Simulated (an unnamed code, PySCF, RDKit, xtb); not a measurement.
**Solving NaBCP+, step by step**

Task: start from the formula NaBCP+ (charge +1), draw up candidate structures, narrow them down in stages, and characterise the one that lies lowest at 298.15 K.

Plan: many cheap relaxations first (GFN2-xTB), then density-functional screening, relaxation at r2SCAN-D4/def2-SVP, vibrations and a final energy. The numbers are computed, not measured.

7 further runs of the same task are left out: 7 set aside as unsound or not needed.

## 1. Candidates

All bonding patterns within simple valence rules are listed by program: one Lewis structure each, at most two rings and one unusual centre or charged pair. O–O, O–halogen and N–halogen bonds and N–N–N chains are not drawn. That gives 9 candidates.

```
label                   SMILES     spin
 c038         [Na][C]1=[P+]=B1  singlet
 c052   [C+]1=[P@+]2[Na-][B]12  singlet
 c088           [B+]=C=[P][Na]  singlet
 c102           [C+]#P=[B][Na]  singlet
 c252    [b+]1[c]2[p@+]1[Na-]2  singlet
 c453           [B+]=P#[C][Na]  singlet
 c517   [b+]1[c]2[p@@+]1[Na-]2  singlet
 c648  [C+]1=[P@@+]2[Na-][B]12  singlet
 c743              [Na][B+]C#P  singlet
```

Candidates are built by distance geometry, with a force field where one applies, in up to four conformers (letters a to d). 10 starts with atoms placed at random are added, to find patterns that the rules miss.

Q: Predict the outcome of this search (final energies at CCSD(T)/def2-TZVPP).

| quantity | value |
| --- | --- |
| lowest structure found | [Na][B+]C#P, singlet, C∞v |
| next finalist | [Na][C]1[B][P]1 ‡, singlet, 21.5 kcal/mol higher in G |
| share at equilibrium, among the finalists | 100.0 % |
| harmonic wavenumbers, lowest and highest (r2SCAN-D4/def2-SVP) | 79 and 1650 cm⁻¹ |
| rotational constants, same geometry | 0.039 cm⁻¹ |
| HOMO energy (PBE0/def2-TZVPD) | -11.73 eV |
| LUMO energy (PBE0/def2-TZVPD) | -7.55 eV |
| HOMO–LUMO gap (PBE0/def2-TZVPD) | 4.18 eV |
| lowest excitation (TD-B3LYP/def2-SVPD) | 2.77 eV (f = 0.018) |
| lowest triplet excitation, same level, Tamm-Dancoff | 1.80 eV |
| vertical ionisation energy | 13.73 eV |
| vertical recombination energy (electron added) | 5.66 eV |
| vertical triplet less singlet | +1.83 eV |

The lowest structure found is `[Na][B+]C#P`. The margin of 21.5 kcal/mol over the next finalist is beyond the usual error of the last level; it says nothing of structures that weren't ranked. GFN2-xTB, HF/STO-3G, r2SCAN-D4/def2-SVP, r2SCAN-D4/def2-SVP, relaxed, HF/def2-TZVPP and MP2/def2-TZVPP already put its bonding pattern lowest among the structures in one piece. The search is not exhaustive (a finite list of starts, one conformer a finalist), so a lower isomer can't be ruled out. Bonds to the alkali or alkaline-earth atom are largely ionic, and its place along soft bends is ill-defined.

‡ marks the bonded skeleton alone, with all bonds drawn single: no Lewis structure was assigned that passes a check against the bond lengths.
